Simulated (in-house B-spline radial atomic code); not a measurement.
**Md⁴⁺: excited configurations**

How much energy does it take to promote electrons of Md⁴⁺ to other shells? Each configuration is solved by itself and compared with the reference.

Program: in-house B-spline radial atomic code version 1. Level of theory: scalar-relativistic (spin-free one-electron X2C) CAM-B3LYP, spin-polarised, spherical density, exact exchange averaged over the configuration, Fermi nucleus, basis-set limit. These are calculated values, not measurements, unless marked.

**1. The system**

- element: mendelevium (Z = 101)
- charge: +4
- electrons: 97
- configuration: [Rn] 5f11
- Hamiltonian: scalar-relativistic (X2C)
- nucleus: Fermi, rms radius 5.892 fm

The outer shells:

[Rn] 5f11
```
[Rn] core
5f [↑↓][↑↓][↑↓][↑↓][↑ ][↑ ][↑ ]
```

Where spins are not typed, each open shell is filled with up spins first.

Input settings:

```ini
Z = 101
electrons = 97.0
configuration = [Rn] 5f11
hamiltonian = x2c
method = camb3lyp
spin_polarised = True
nucleus = fermi
rms_radius = 5.892056891708521
mass_number = 258
atomic_mass = 258.098433634
speed_of_light = 137.035999084
exact_exchange = averaged over the configuration
```

This reference run was done before. Its total energy is -35661.107908 hartree, and its levels are (the highest eight at most):

| orbital | occupation | energy (eV) | <r> (bohr) |
| --- | --- | --- | --- |
| 5d up | 5 | -198.30 | 0.7283 |
| 5d down | 5 | -195.41 | 0.7275 |
| 6s up | 1 | -112.97 | 1.206 |
| 6s down | 1 | -111.19 | 1.212 |
| 6p up | 3 | -73.115 | 1.473 |
| 6p down | 3 | -71.876 | 1.484 |
| 5f up | 7 | -57.457 | 0.9932 |
| 5f down | 4 | -55.336 | 1.002 |

**2. Run with [Xe] 4f14 5d9 5f11 6s2 6p6 6d1**

Changes to the settings of step 1:

```diff
@@ -2,3 +2,3 @@
 electrons = 97.0
-configuration = [Rn] 5f11
+configuration = [Xe] 4f14 5d9 5f11 6s2 6p6 6d1
 hamiltonian = x2c
```

Command:

```
$ python run_scf.py task.json out
```

One command runs all members of the session, one after another, from task.json.

The program writes no log. Results of the run, from its result record (rounded, main fields):

```text
status: converged
iterations: 10
energy [hartree]: {"total": -35655.3366797, "kinetic": 46299.3623293, "nuclear": -94351.0681876, "coulomb": 12977.0996491, "exact_exchange": -115.665512814, "xc": -465.064957629}
orbitals [hartree, bohr; first row names the columns]:
  - ["name", "occ", "eps", "<r>"]
  - ["1s up", 1.0, -5355.3791, 0.010804]
  - ["1s down", 1.0, -5355.379, 0.010804]
  - ["2s up", 1.0, -1041.7154, 0.048355]
  - ["2s down", 1.0, -1041.7012, 0.048355]
  - ["2p up", 3.0, -843.5406, 0.046489]
  - ["2p down", 3.0, -843.52694, 0.046489]
  - ["3s up", 1.0, -273.01073, 0.12727]
  - ["3s down", 1.0, -272.98218, 0.12726]
  - ["3p up", 3.0, -218.82278, 0.13306]
  - ["3p down", 3.0, -218.79142, 0.13305]
  - ["3d up", 5.0, -174.37863, 0.123]
  - ["3d down", 5.0, -174.3448, 0.123]
  - ["4s up", 1.0, -75.170917, 0.27453]
  - ["4s down", 1.0, -75.143336, 0.27456]
  - ["4p up", 3.0, -57.380994, 0.29816]
  - ["4p down", 3.0, -57.35657, 0.29815]
  - ["4d up", 5.0, -40.608003, 0.31003]
  - ["4d down", 5.0, -40.578181, 0.31005]
  - ["5s up", 1.0, -19.212158, 0.55675]
  - ["5s down", 1.0, -19.089017, 0.5558]
  - ["5p up", 3.0, -13.417898, 0.62717]
  - ["5p down", 3.0, -13.264378, 0.62633]
  - ["4f up", 7.0, -24.354381, 0.29957]
  - ["4f down", 7.0, -24.315731, 0.29954]
  - ["5d up", 5.0, -7.6209955, 0.72351]
  - ["5d down", 4.0, -7.4621947, 0.72331]
  - ["5f up", 7.0, -2.3728182, 0.96099]
  - ["5f down", 4.0, -2.2476327, 0.97134]
  - ["6s up", 1.0, -4.3447349, 1.1904]
  - ["6s down", 1.0, -4.2515999, 1.1956]
  - ["6p up", 3.0, -2.8364165, 1.4456]
  - ["6p down", 3.0, -2.758769, 1.4548]
  - ["6d up", 1.0, -1.5026285, 2.0159]
sum_r [bohr^k]: {"-1": 996.22, "1": 47.41172, "2": 46.37651}
energy_minus_base [hartree]: 5.77122803
```

It took 2.5 s on 1 thread, shared host.

energy_minus_base is the energy less that of the reference run.

**3. [Xe] 4f13 5d10 5f11 6s2 6p6 6d1**

Changes to the settings of step 2:

```diff
@@ -2,3 +2,3 @@
 electrons = 97.0
-configuration = [Xe] 4f14 5d9 5f11 6s2 6p6 6d1
+configuration = [Xe] 4f13 5d10 5f11 6s2 6p6 6d1
 hamiltonian = x2c
```

From the record:

```text
status: converged
iterations: 10
energy [hartree]: {"total": -35638.3508844, "kinetic": 46286.1752185, "nuclear": -94268.5592383, "coulomb": 12923.2953182, "exact_exchange": -115.249615488, "xc": -464.012567262}
orbitals [hartree, bohr; first row names the columns]:
  - ["name", "occ", "eps", "<r>"]
  - ["1s up", 1.0, -5356.2141, 0.010804]
  - ["1s down", 1.0, -5356.2143, 0.010804]
  - ["2s up", 1.0, -1042.6262, 0.048358]
  - ["2s down", 1.0, -1042.6216, 0.048357]
  - ["2p up", 3.0, -844.44717, 0.046493]
  - ["2p down", 3.0, -844.44246, 0.046492]
  - ["3s up", 1.0, -274.07857, 0.12727]
  - ["3s down", 1.0, -273.99776, 0.12725]
  - ["3p up", 3.0, -219.88896, 0.13306]
  - ["3p down", 3.0, -219.79819, 0.13303]
  - ["3d up", 5.0, -175.43514, 0.12301]
  - ["3d down", 5.0, -175.35217, 0.12297]
  - ["4s up", 1.0, -75.99695, 0.27392]
  - ["4s down", 1.0, -75.891446, 0.27398]
  - ["4p up", 3.0, -58.138041, 0.29721]
  - ["4p down", 3.0, -58.038942, 0.29727]
  - ["4d up", 5.0, -41.332513, 0.30854]
  - ["4d down", 5.0, -41.224906, 0.30864]
  - ["5s up", 1.0, -19.417191, 0.5532]
  - ["5s down", 1.0, -19.320579, 0.55286]
  - ["5p up", 3.0, -13.552599, 0.62272]
  - ["5p down", 3.0, -13.444321, 0.62234]
  - ["4f up", 7.0, -25.140972, 0.29707]
  - ["4f down", 6.0, -25.028919, 0.29721]
  - ["5d up", 5.0, -7.7001421, 0.71712]
  - ["5d down", 5.0, -7.5736561, 0.71695]
  - ["5f up", 7.0, -2.3993862, 0.94745]
  - ["5f down", 4.0, -2.3028318, 0.95348]
  - ["6s up", 1.0, -4.34784, 1.187]
  - ["6s down", 1.0, -4.265942, 1.1906]
  - ["6p up", 3.0, -2.8377947, 1.4422]
  - ["6p down", 3.0, -2.7656645, 1.4494]
  - ["6d up", 1.0, -1.5039564, 2.0111]
sum_r [bohr^k]: {"-1": 995.4073, "1": 47.48112, "2": 46.17877}
energy_minus_base [hartree]: 22.7570233
```

Run time: 2.6 s. Hardware: 1 thread, shared host.

**4. Run with [Xe] 4f14 5d9 5f11 6s2 6p6 7d1**

Changes to the settings of step 3:

```diff
@@ -2,3 +2,3 @@
 electrons = 97.0
-configuration = [Xe] 4f13 5d10 5f11 6s2 6p6 6d1
+configuration = [Xe] 4f14 5d9 5f11 6s2 6p6 7d1
 hamiltonian = x2c
```

From the record:

```text
status: converged
iterations: 11
energy [hartree]: {"total": -35654.5504896, "kinetic": 46298.7081984, "nuclear": -94329.1260553, "coulomb": 12956.3596, "exact_exchange": -115.628578785, "xc": -464.863653893}
orbitals [hartree, bohr; first row names the columns]:
  - ["name", "occ", "eps", "<r>"]
  - ["1s up", 1.0, -5355.5976, 0.010804]
  - ["1s down", 1.0, -5355.5974, 0.010804]
  - ["2s up", 1.0, -1041.9346, 0.048355]
  - ["2s down", 1.0, -1041.9213, 0.048355]
  - ["2p up", 3.0, -843.75992, 0.046489]
  - ["2p down", 3.0, -843.74706, 0.046489]
  - ["3s up", 1.0, -273.22755, 0.12727]
  - ["3s down", 1.0, -273.19904, 0.12726]
  - ["3p up", 3.0, -219.03952, 0.13306]
  - ["3p down", 3.0, -219.00822, 0.13305]
  - ["3d up", 5.0, -174.59551, 0.123]
  - ["3d down", 5.0, -174.56213, 0.123]
  - ["4s up", 1.0, -75.386643, 0.27453]
  - ["4s down", 1.0, -75.35965, 0.27455]
  - ["4p up", 3.0, -57.596671, 0.29816]
  - ["4p down", 3.0, -57.572802, 0.29815]
  - ["4d up", 5.0, -40.82345, 0.31003]
  - ["4d down", 5.0, -40.794426, 0.31005]
  - ["5s up", 1.0, -19.426149, 0.55675]
  - ["5s down", 1.0, -19.304532, 0.55579]
  - ["5p up", 3.0, -13.631916, 0.62719]
  - ["5p down", 3.0, -13.47969, 0.62632]
  - ["4f up", 7.0, -24.5699, 0.29956]
  - ["4f down", 7.0, -24.531711, 0.29954]
  - ["5d up", 5.0, -7.8350887, 0.72346]
  - ["5d down", 4.0, -7.6775433, 0.72333]
  - ["5f up", 7.0, -2.5824817, 0.95522]
  - ["5f down", 4.0, -2.4615822, 0.96808]
  - ["6s up", 1.0, -4.5492532, 1.1855]
  - ["6s down", 1.0, -4.4658937, 1.1933]
  - ["6p up", 3.0, -3.020603, 1.4299]
  - ["6p down", 3.0, -2.9642618, 1.4444]
  - ["7d up", 1.0, -0.78118095, 4.2241]
sum_r [bohr^k]: {"-1": 996.003, "1": 49.48044, "2": 61.15275}
energy_minus_base [hartree]: 6.55741815
```

Run time: 3.1 s. Hardware: 1 thread, shared host.

**5. Run with [Xe] 4f14 5d9 5f12 6s2 6p6**

Changes to the settings of step 4:

```diff
@@ -2,3 +2,3 @@
 electrons = 97.0
-configuration = [Xe] 4f14 5d9 5f11 6s2 6p6 7d1
+configuration = [Xe] 4f14 5d9 5f12 6s2 6p6
 hamiltonian = x2c
```

From the record:

```text
status: converged
iterations: 11
energy [hartree]: {"total": -35655.9732798, "kinetic": 46299.3185652, "nuclear": -94374.4296715, "coulomb": 13000.384651, "exact_exchange": -115.883214373, "xc": -465.363610081}
orbitals [hartree, bohr; first row names the columns]:
  - ["name", "occ", "eps", "<r>"]
  - ["1s up", 1.0, -5355.1442, 0.010804]
  - ["1s down", 1.0, -5355.1439, 0.010804]
  - ["2s up", 1.0, -1041.4668, 0.048355]
  - ["2s down", 1.0, -1041.4542, 0.048354]
  - ["2p up", 3.0, -843.29271, 0.046489]
  - ["2p down", 3.0, -843.2806, 0.046489]
  - ["3s up", 1.0, -272.74139, 0.12727]
  - ["3s down", 1.0, -272.72104, 0.12726]
  - ["3p up", 3.0, -218.55307, 0.13306]
  - ["3p down", 3.0, -218.53072, 0.13305]
  - ["3d up", 5.0, -174.10991, 0.123]
  - ["3d down", 5.0, -174.08482, 0.123]
  - ["4s up", 1.0, -74.905571, 0.27454]
  - ["4s down", 1.0, -74.883931, 0.27456]
  - ["4p up", 3.0, -57.116953, 0.29817]
  - ["4p down", 3.0, -57.097706, 0.29816]
  - ["4d up", 5.0, -40.343777, 0.31004]
  - ["4d down", 5.0, -40.320131, 0.31007]
  - ["5s up", 1.0, -18.945196, 0.55695]
  - ["5s down", 1.0, -18.849328, 0.55623]
  - ["5p up", 3.0, -13.155432, 0.62782]
  - ["5p down", 3.0, -13.035543, 0.62722]
  - ["4f up", 7.0, -24.086933, 0.2996]
  - ["4f down", 7.0, -24.058189, 0.29958]
  - ["5d up", 5.0, -7.3699273, 0.72575]
  - ["5d down", 4.0, -7.2525274, 0.72586]
  - ["5f up", 7.0, -2.1598533, 0.98109]
  - ["5f down", 5.0, -2.0706963, 0.99411]
  - ["6s up", 1.0, -4.1714131, 1.2015]
  - ["6s down", 1.0, -4.1140109, 1.2079]
  - ["6p up", 3.0, -2.695772, 1.4676]
  - ["6p down", 3.0, -2.6593205, 1.4782]
sum_r [bohr^k]: {"-1": 996.4505, "1": 46.80841, "2": 44.14948}
energy_minus_base [hartree]: 5.13462791
```

It took 2.7 s on 1 thread, shared host.

**6. [Xe] 4f13 5d10 5f11 6s2 6p6 6f1**

Changes to the settings of step 5:

```diff
@@ -2,3 +2,3 @@
 electrons = 97.0
-configuration = [Xe] 4f14 5d9 5f12 6s2 6p6
+configuration = [Xe] 4f13 5d10 5f11 6s2 6p6 6f1
 hamiltonian = x2c
```

From the record:

```text
status: converged
iterations: 10
energy [hartree]: {"total": -35637.5533628, "kinetic": 46285.4878245, "nuclear": -94250.3055052, "coulomb": 12906.2964732, "exact_exchange": -115.21030504, "xc": -463.821850163}
orbitals [hartree, bohr; first row names the columns]:
  - ["name", "occ", "eps", "<r>"]
  - ["1s up", 1.0, -5356.3961, 0.010804]
  - ["1s down", 1.0, -5356.3962, 0.010804]
  - ["2s up", 1.0, -1042.8082, 0.048358]
  - ["2s down", 1.0, -1042.8048, 0.048357]
  - ["2p up", 3.0, -844.62925, 0.046493]
  - ["2p down", 3.0, -844.62569, 0.046492]
  - ["3s up", 1.0, -274.25644, 0.12727]
  - ["3s down", 1.0, -274.17544, 0.12725]
  - ["3p up", 3.0, -220.06675, 0.13306]
  - ["3p down", 3.0, -219.97579, 0.13303]
  - ["3d up", 5.0, -175.61313, 0.12301]
  - ["3d down", 5.0, -175.53051, 0.12297]
  - ["4s up", 1.0, -76.173421, 0.27392]
  - ["4s down", 1.0, -76.068618, 0.27398]
  - ["4p up", 3.0, -58.314476, 0.29721]
  - ["4p down", 3.0, -58.216052, 0.29727]
  - ["4d up", 5.0, -41.508684, 0.30854]
  - ["4d down", 5.0, -41.402043, 0.30863]
  - ["5s up", 1.0, -19.592001, 0.55322]
  - ["5s down", 1.0, -19.49675, 0.55285]
  - ["5p up", 3.0, -13.727736, 0.62276]
  - ["5p down", 3.0, -13.620388, 0.62235]
  - ["4f up", 7.0, -25.317247, 0.29706]
  - ["4f down", 6.0, -25.20555, 0.2972]
  - ["5d up", 5.0, -7.8756393, 0.71707]
  - ["5d down", 5.0, -7.7500414, 0.71701]
  - ["5f up", 7.0, -2.570556, 0.94193]
  - ["5f down", 4.0, -2.4783161, 0.95056]
  - ["6s up", 1.0, -4.5119439, 1.1822]
  - ["6s down", 1.0, -4.4421114, 1.1881]
  - ["6p up", 3.0, -2.9813299, 1.4283]
  - ["6p down", 3.0, -2.932241, 1.4386]
  - ["6f up", 1.0, -0.75827431, 3.5386]
sum_r [bohr^k]: {"-1": 995.2268, "1": 48.87694, "2": 55.18755}
energy_minus_base [hartree]: 23.5545449
```

Wall time 2.6 s (1 thread, shared host).

**7. Run with [Xe] 4f14 5d10 5f11 6s2 6p5 6d1**

Changes to the settings of step 6:

```diff
@@ -2,3 +2,3 @@
 electrons = 97.0
-configuration = [Xe] 4f13 5d10 5f11 6s2 6p6 6f1
+configuration = [Xe] 4f14 5d10 5f11 6s2 6p5 6d1
 hamiltonian = x2c
```

From the record:

```text
status: converged
iterations: 10
energy [hartree]: {"total": -35659.9202225, "kinetic": 46302.9645482, "nuclear": -94382.8364748, "coulomb": 13001.2928086, "exact_exchange": -115.876507902, "xc": -465.464596612}
orbitals [hartree, bohr; first row names the columns]:
  - ["name", "occ", "eps", "<r>"]
  - ["1s up", 1.0, -5355.0555, 0.010804]
  - ["1s down", 1.0, -5355.053, 0.010804]
  - ["2s up", 1.0, -1041.3714, 0.048355]
  - ["2s down", 1.0, -1041.3682, 0.048355]
  - ["2p up", 3.0, -843.1971, 0.04649]
  - ["2p down", 3.0, -843.19293, 0.04649]
  - ["3s up", 1.0, -272.70108, 0.12727]
  - ["3s down", 1.0, -272.67806, 0.12727]
  - ["3p up", 3.0, -218.51383, 0.13306]
  - ["3p down", 3.0, -218.48838, 0.13306]
  - ["3d up", 5.0, -174.06343, 0.12301]
  - ["3d down", 5.0, -174.04029, 0.123]
  - ["4s up", 1.0, -74.874966, 0.27456]
  - ["4s down", 1.0, -74.857937, 0.27457]
  - ["4p up", 3.0, -57.087762, 0.29819]
  - ["4p down", 3.0, -57.072522, 0.29819]
  - ["4d up", 5.0, -40.314756, 0.31009]
  - ["4d down", 5.0, -40.298146, 0.31005]
  - ["5s up", 1.0, -18.943907, 0.55749]
  - ["5s down", 1.0, -18.869691, 0.55688]
  - ["5p up", 3.0, -13.166819, 0.6289]
  - ["5p down", 3.0, -13.074706, 0.62821]
  - ["4f up", 7.0, -24.062129, 0.29966]
  - ["4f down", 7.0, -24.035163, 0.29969]
  - ["5d up", 5.0, -7.3995233, 0.72826]
  - ["5d down", 5.0, -7.283648, 0.72664]
  - ["5f up", 7.0, -2.2210656, 0.98922]
  - ["5f down", 4.0, -2.1209497, 0.99037]
  - ["6s up", 1.0, -4.2620898, 1.2032]
  - ["6s down", 1.0, -4.1333081, 1.2034]
  - ["6p up", 3.0, -2.7912561, 1.4631]
  - ["6p down", 2.0, -2.6857457, 1.4723]
  - ["6d up", 1.0, -1.488274, 2.0385]
sum_r [bohr^k]: {"-1": 996.5332, "1": 47.13999, "2": 45.82157}
energy_minus_base [hartree]: 1.18768517
```

It took 2.6 s on 1 thread, shared host.

**8. Energies above the reference**

| net move | configuration | 2|M_S|+1 | energy above the reference (eV) | largest <r> (bohr) |
| --- | --- | --- | --- | --- |
| 6p → 6d | [Xe] 4f14 5d10 5f11 6s2 6p5 6d1 | 6 | 32.319 | 2.04 |
| 5d → 5f | [Xe] 4f14 5d9 5f12 6s2 6p6 | 4 | 139.72 | 1.48 |
| 5d → 6d | [Xe] 4f14 5d9 5f11 6s2 6p6 6d1 | 6 | 157.04 | 2.02 |
| 5d → 7d | [Xe] 4f14 5d9 5f11 6s2 6p6 7d1 | 6 | 178.44 | 4.22 |
| 4f → 6d | [Xe] 4f13 5d10 5f11 6s2 6p6 6d1 | 6 | 619.25 | 2.01 |
| 4f → 6f | [Xe] 4f13 5d10 5f11 6s2 6p6 6f1 | 6 | 640.95 | 3.54 |

At the bottom stands 6p → 6d (32.319 eV), at the top 4f → 6f (640.95 eV). 5 of them lie more than 60 % above minus the reference's highest level (55.336 eV), in the range where a state can decay by emitting an electron. The reference has 2|M_S|+1 = 4; 5 of the configurations differ from it in spin. These are spherical averages at the typed spins, not spectroscopic levels.
